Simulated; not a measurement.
# ZrTi2O6: a closer look at a trial structure, part 2 of 2

The task, for ZrTi2O6: see whether it has a gap, which orbitals make up the states near it and how charge is shared, tighten the relaxation and test it by its phonons.

DFT PBE, scalar-relativistic, plane waves, PAW.

### 4 A run with other settings

File input.yaml:

```yaml
crystal:
  lattice:
    - [3.5199241065, 0.0, 0.0]
    - [-1.7599620533, 3.0483436956, 0.0]
    - [0.0, 0.0, 8.3936182748]
  atoms:
    - { symbol: Zr, position: [0.0, 0.0, 0.5] }
    - { symbol: Ti, position: [0.6666666667, 0.3333333333, 0.8442639002] }
    - { symbol: Ti, position: [0.3333333333, 0.6666666667, 0.1557360998] }
    - { symbol: O, position: [0.0, 0.0, 0.7675468912] }
    - { symbol: O, position: [0.3333333333, 0.6666666667, 0.4069828454] }
    - { symbol: O, position: [0.6666666667, 0.3333333333, 0.0796197371] }
    - { symbol: O, position: [0.6666666667, 0.3333333333, 0.5930171546] }
    - { symbol: O, position: [0.0, 0.0, 0.2324531088] }
    - { symbol: O, position: [0.3333333333, 0.6666666667, 0.9203802629] }
basis:
  ecutwfc: 420
kpoints:
  mp_grid: { grid: [12, 12, 4] }
hamiltonian:
  xc: pbe
scf:
  occupations: { method: fixed }
output:
  forces: true
  eigenvalues: true
  stress: true
accuracy: medium
total_charge: -1
```

Started as:

```
$ dft run input.yaml --threads 1 --pin off --max-ram 2560MiB --backend cpu --events-out ev --progress --plain --runs-dir out
```

The program printed:

```text
Error: inconsistent input (scf.occupations.method, magnetization): a σ = 0 step fill (method: fixed, or a smearing width below the step floor) cannot realise an odd electron count (73) without a locked total moment — the per-k integer fill puts the same N_el/2 bands in each spin channel; set magnetization.spin_polarized: true with magnetization.spin_locking.lock_magnetization: hard and an odd magnetization.initial_magnetization (the unpaired electron then fills one channel), or use a smearing method with a finite width, such as fermi_dirac
```

Run time: 0.32 s. Hardware: 1 thread of Intel Xeon at 2.50GHz (Skylake/Cascade Lake), shared host; peak memory 0.084 GiB.

### 5 What went wrong

The run ended at the input check. Its message: «inconsistent input (scf.occupations.method, magnetization): a σ = 0 step fill (method: fixed, or a smearing width below the step floor) cannot realise an odd electron count (73) without a locked total moment ...»

The typed charge leaves an electron count that fixed occupations can't fill in whole bands.

Remedy: remove the charge, or use smearing if the charged cell is meant.

### 6 Force constants and dispersion

File input.yaml:

```yaml
crystal:
  lattice:
    - [3.5199241065, 0.0, 0.0]
    - [-1.7599620533, 3.0483436956, 0.0]
    - [0.0, 0.0, 8.3936182748]
  atoms:
    - { symbol: Zr, position: [0.0, 0.0, 0.5] }
    - { symbol: Ti, position: [0.6666666667, 0.3333333333, 0.8442639002] }
    - { symbol: Ti, position: [0.3333333333, 0.6666666667, 0.1557360998] }
    - { symbol: O, position: [0.0, 0.0, 0.7675468912] }
    - { symbol: O, position: [0.3333333333, 0.6666666667, 0.4069828454] }
    - { symbol: O, position: [0.6666666667, 0.3333333333, 0.0796197371] }
    - { symbol: O, position: [0.6666666667, 0.3333333333, 0.5930171546] }
    - { symbol: O, position: [0.0, 0.0, 0.2324531088] }
    - { symbol: O, position: [0.3333333333, 0.6666666667, 0.9203802629] }
basis:
  ecutwfc: 420
kpoints:
  mp_grid: { grid: [12, 12, 4] }
hamiltonian:
  xc: pbe
scf:
  occupations: { method: fixed }
output:
  eigenvalues: true
phonons:
  method: dfpt
  dielectric: true
  rigid_motions: translations
  eigenvectors: true
  qmesh: [2, 2, 1]
  temperatures: { t_max: 1000, t_step: 100 }
  qpath:
    path:
      - [[0.0, 0.0, 0.0], [0.5, 0.0, 0.0], [0.33333333, 0.33333333, 0.0], [0.0, 0.0, 0.0], [0.0, 0.0, 0.5], [0.5, 0.0, 0.5], [0.33333333, 0.33333333, 0.5], [0.0, 0.0, 0.5]]
      - [[0.5, 0.0, 0.5], [0.5, 0.0, 0.0]]
      - [[0.33333333, 0.33333333, 0.5], [0.33333333, 0.33333333, 0.0]]
    npoints: 8
```

Started as:

```
$ dft run input.yaml --threads 1 --pin off --max-ram 2560MiB --backend cpu --events-out ev --progress --plain --runs-dir out
```

The program printed:

```text
Warning: phonons: the dynamical matrix that this run interpolates holds no multipole term above the dipole-dipole one, and a site of this crystal is no centre of inversion, so its interpolated transverse optical and acoustic branches and sound speeds can stay off near Gamma, and the density of states and the thermodynamics with them. What a run solves at a wave vector of phonons.qpoints, Gamma apart, where the deck admits one, is free of this, and under fd what a larger phonons.supercell samples
Warning: RAYON_NUM_THREADS=1 ignored (pool sized by the plan → 1); use --threads N
[... 10 set-up lines as earlier in the session ...]
Crystal: 9 atoms, lattice volume = 90.063 Å³
Basis set: ecut = 420 eV, 1739 PW (Γ), exchange–correlation on 48×48×120 points (8 copies of the dense FFT grid, shifted against one another)
Bands: 45, of which v1, the nominal top of the filled ones, is band 36 counted from 1 (35 counted from 0)
[... 1 set-up line as earlier in the session ...]
k-points: 164 of 576 (irreducible under 2 space group operations, time reversal used)
[... 10 set-up lines as earlier in the session ...]
SCF iter   1: F=—  HF=-12599.333997 eV  |F-HF|=—  |Δ(HF+E_count)|=         —  Δρ=2.86e-3  dr2=6.53e-3  ethr=1.77e-3  ⟨swp⟩=3.8  Hψ=24981  notcnv=0  defer=815
preconditioner: auto → Resta (q_TF=auto, 2.628 Å⁻¹)  ε∞=6.9  [insulator: Δε(μ)=1.579 eV  Ē_g=11.881 eV  n_scr=36 (ndim 8)  ℏωp=28.8 eV  f_vac=0.024  ε∞_Penn≈6.9]
SCF iter   2: F=—  HF=-12599.334466 eV  |F-HF|=—  |Δ(HF+E_count)|=   4.69e-4  Δρ=1.56e-3  dr2=1.52e-3  ethr=9.07e-6  ⟨swp⟩=2.0  Hψ=14578  notcnv=0  defer=1145
SCF iter   3: F=—  HF=-12599.335018 eV  |F-HF|=—  |Δ(HF+E_count)|=   5.51e-4  Δρ=7.69e-4  dr2=5.42e-4  ethr=2.11e-6  ⟨swp⟩=2.0  Hψ=9838  notcnv=0  defer=1145
SCF iter   4: F=—  HF=-12599.335195 eV  |F-HF|=—  |Δ(HF+E_count)|=   1.78e-4  Δρ=4.70e-4  dr2=2.24e-4  ethr=7.53e-7  ⟨swp⟩=2.0  Hψ=9855  notcnv=0  defer=1145
SCF iter   5: F=—  HF=-12599.335167 eV  |F-HF|=—  |Δ(HF+E_count)|=   2.87e-5  Δρ=1.26e-4  dr2=1.09e-5  ethr=3.11e-7  ⟨swp⟩=2.0  Hψ=9774  notcnv=0  defer=878
SCF iter   6: F=—  HF=-12599.335173 eV  |F-HF|=—  |Δ(HF+E_count)|=   6.75e-6  Δρ=6.22e-5  dr2=3.89e-6  ethr=1.51e-8  ⟨swp⟩=2.0  Hψ=10388  notcnv=0  defer=808
SCF iter   7: F=—  HF=-12599.335175 eV  |F-HF|=—  |Δ(HF+E_count)|=   1.89e-6  Δρ=2.04e-5  dr2=4.08e-7  ethr=5.40e-9  ⟨swp⟩=2.0  Hψ=9681  notcnv=0  defer=808
SCF iter   8: F=—  HF=-12599.335176 eV  |F-HF|=—  |Δ(HF+E_count)|=   2.29e-7  Δρ=7.00e-6  dr2=5.48e-8  ethr=5.67e-10  ⟨swp⟩=2.0  Hψ=9858  notcnv=0  defer=808
SCF iter   9: F=—  HF=-12599.335176 eV  |F-HF|=—  |Δ(HF+E_count)|=   4.83e-8  Δρ=1.78e-6  dr2=3.75e-9  ethr=7.61e-11  ⟨swp⟩=2.0  Hψ=10100  notcnv=0  defer=808
SCF iter  10: F=—  HF=-12599.335176 eV  |F-HF|=—  |Δ(HF+E_count)|=   2.34e-9  Δρ=7.10e-7  dr2=3.76e-10  ethr=5.21e-12  ⟨swp⟩=2.0  Hψ=9894  notcnv=0  defer=808
SCF iter  11: F=-12599.335176 eV  HF=-12599.335176 eV  |F-HF|=1.27e-11  |Δ(HF+E_count)|=  2.29e-10  Δρ=1.22e-7  dr2=1.31e-11  ethr=1.00e-12  ⟨swp⟩=12.2  Hψ=43272  notcnv=0
SCF 1 converged in 11 iterations: F = -12599.335176 eV  dr2 = 1.31e-11
DFPT response loops at Γ: preconditioner auto → Resta (q_TF=auto, 2.628 Å⁻¹)  ε∞=6.2 (no band partly filled); β = 1.00, the filter's whole step (`scf.mixing.beta` (0.50) is not read by the response loops at its default; to damp them type it under 1.00, their step now; it binds the ground state too); Broyden in place of MSR1
the run's response loops start from zero, take more passes and end by a threshold: the memory limit or budget leaves too little room for the subspace of the ground state's own states beside the solves, or none could be made (phonons.method)
WARN: field response: ε∞, Z* and everything formed from them stand on the 12×12×4 k-mesh, whose period is 23.06 times the interband length at k = (0.0000, 0.0000, 0.0000), direct gap 2.259 eV, 14 or more, which is no proof that they serve; for the points inside a basis there was no room: the run's memory limit does not hold the making of the basis
NSCF: frozen V_eff on 69 k-points
NSCF: frozen V_eff on 328 k-points
DFPT response loops at q = (0, -0.5, 0) (fractional): mixed as the last ones told, above
```

Wall time 69 min (1 thread of Intel Xeon at 2.50GHz (Skylake/Cascade Lake), shared host).

It was stopped at the time limit.

### 7 Linear response at Γ

input.yaml, as its differences from that of step 6:

```diff
@@ -30,9 +30 @@
   eigenvectors: true
-  qmesh: [2, 2, 1]
-  temperatures: { t_max: 1000, t_step: 100 }
-  qpath:
-    path:
-      - [[0.0, 0.0, 0.0], [0.5, 0.0, 0.0], [0.33333333, 0.33333333, 0.0], [0.0, 0.0, 0.0], [0.0, 0.0, 0.5], [0.5, 0.0, 0.5], [0.33333333, 0.33333333, 0.5], [0.0, 0.0, 0.5]]
-      - [[0.5, 0.0, 0.5], [0.5, 0.0, 0.0]]
-      - [[0.33333333, 0.33333333, 0.5], [0.33333333, 0.33333333, 0.0]]
-    npoints: 8
```

Started as:

```
$ dft run input.yaml --threads 1 --pin off --max-ram 2560MiB --backend cpu --events-out ev --progress --plain --runs-dir out
```

The program printed:

```text
Warning: RAYON_NUM_THREADS=1 ignored (pool sized by the plan → 1); use --threads N
[... 10 set-up lines as earlier in the session ...]
Crystal: 9 atoms, lattice volume = 90.063 Å³
Basis set: ecut = 420 eV, 1739 PW (Γ), exchange–correlation on 48×48×120 points (8 copies of the dense FFT grid, shifted against one another)
Bands: 45, of which v1, the nominal top of the filled ones, is band 36 counted from 1 (35 counted from 0)
[... 1 set-up line as earlier in the session ...]
k-points: 164 of 576 (irreducible under 2 space group operations, time reversal used)
[... 10 set-up lines as earlier in the session ...]
SCF iter   1: F=—  HF=-12599.333997 eV  |F-HF|=—  |Δ(HF+E_count)|=         —  Δρ=2.86e-3  dr2=6.53e-3  ethr=1.77e-3  ⟨swp⟩=3.8  Hψ=24981  notcnv=0  defer=815
preconditioner: auto → Resta (q_TF=auto, 2.628 Å⁻¹)  ε∞=6.9  [insulator: Δε(μ)=1.579 eV  Ē_g=11.881 eV  n_scr=36 (ndim 8)  ℏωp=28.8 eV  f_vac=0.024  ε∞_Penn≈6.9]
SCF iter   2: F=—  HF=-12599.334466 eV  |F-HF|=—  |Δ(HF+E_count)|=   4.69e-4  Δρ=1.56e-3  dr2=1.52e-3  ethr=9.07e-6  ⟨swp⟩=2.0  Hψ=14578  notcnv=0  defer=1145
SCF iter   3: F=—  HF=-12599.335018 eV  |F-HF|=—  |Δ(HF+E_count)|=   5.51e-4  Δρ=7.69e-4  dr2=5.42e-4  ethr=2.11e-6  ⟨swp⟩=2.0  Hψ=9838  notcnv=0  defer=1145
SCF iter   4: F=—  HF=-12599.335195 eV  |F-HF|=—  |Δ(HF+E_count)|=   1.78e-4  Δρ=4.70e-4  dr2=2.24e-4  ethr=7.53e-7  ⟨swp⟩=2.0  Hψ=9855  notcnv=0  defer=1145
SCF iter   5: F=—  HF=-12599.335167 eV  |F-HF|=—  |Δ(HF+E_count)|=   2.87e-5  Δρ=1.26e-4  dr2=1.09e-5  ethr=3.11e-7  ⟨swp⟩=2.0  Hψ=9774  notcnv=0  defer=878
SCF iter   6: F=—  HF=-12599.335173 eV  |F-HF|=—  |Δ(HF+E_count)|=   6.75e-6  Δρ=6.22e-5  dr2=3.89e-6  ethr=1.51e-8  ⟨swp⟩=2.0  Hψ=10388  notcnv=0  defer=808
SCF iter   7: F=—  HF=-12599.335175 eV  |F-HF|=—  |Δ(HF+E_count)|=   1.89e-6  Δρ=2.04e-5  dr2=4.08e-7  ethr=5.40e-9  ⟨swp⟩=2.0  Hψ=9681  notcnv=0  defer=808
SCF iter   8: F=—  HF=-12599.335176 eV  |F-HF|=—  |Δ(HF+E_count)|=   2.29e-7  Δρ=7.00e-6  dr2=5.48e-8  ethr=5.67e-10  ⟨swp⟩=2.0  Hψ=9858  notcnv=0  defer=808
SCF iter   9: F=—  HF=-12599.335176 eV  |F-HF|=—  |Δ(HF+E_count)|=   4.83e-8  Δρ=1.78e-6  dr2=3.75e-9  ethr=7.61e-11  ⟨swp⟩=2.0  Hψ=10100  notcnv=0  defer=808
SCF iter  10: F=—  HF=-12599.335176 eV  |F-HF|=—  |Δ(HF+E_count)|=   2.34e-9  Δρ=7.10e-7  dr2=3.76e-10  ethr=5.21e-12  ⟨swp⟩=2.0  Hψ=9894  notcnv=0  defer=808
SCF iter  11: F=-12599.335176 eV  HF=-12599.335176 eV  |F-HF|=1.27e-11  |Δ(HF+E_count)|=  2.29e-10  Δρ=1.22e-7  dr2=1.31e-11  ethr=1.00e-12  ⟨swp⟩=12.2  Hψ=43272  notcnv=0
SCF 1 converged in 11 iterations: F = -12599.335176 eV  dr2 = 1.31e-11
DFPT response loops at Γ: preconditioner auto → Resta (q_TF=auto, 2.628 Å⁻¹)  ε∞=6.2 (no band partly filled); β = 1.00, the filter's whole step (`scf.mixing.beta` (0.50) is not read by the response loops at its default; to damp them type it under 1.00, their step now; it binds the ground state too); Broyden in place of MSR1
the run's response loops start from zero, take more passes and end by a threshold: the memory limit or budget leaves too little room for the subspace of the ground state's own states beside the solves, or none could be made (phonons.method)
WARN: field response: ε∞, Z* and everything formed from them stand on the 12×12×4 k-mesh, whose period is 23.06 times the interband length at k = (0.0000, 0.0000, 0.0000), direct gap 2.259 eV, 14 or more, which is no proof that they serve; for the points inside a basis there was no room: the run's memory limit does not hold the making of the basis
```

It took 23 min on 1 thread of Intel Xeon at 2.50GHz (Skylake/Cascade Lake), shared host.

Time ran out before the run ended; nothing from it is used below.

### 8 What came out

This closing draws on all 2 parts.

| quantity | value |
| --- | --- |
| gap | 1.57 eV, indirect on the path |
| Bader charges | Zr +2.62, Ti +2.27, O -1.29 to -1.12 e |

The gap is 1.57 eV, with the valence top at M and the conduction bottom at Γ on the path. Of the projected weight, the top eV of the valence band is O 2p (92 %), and the lowest eV of the conduction band Ti 3d (89 %). 
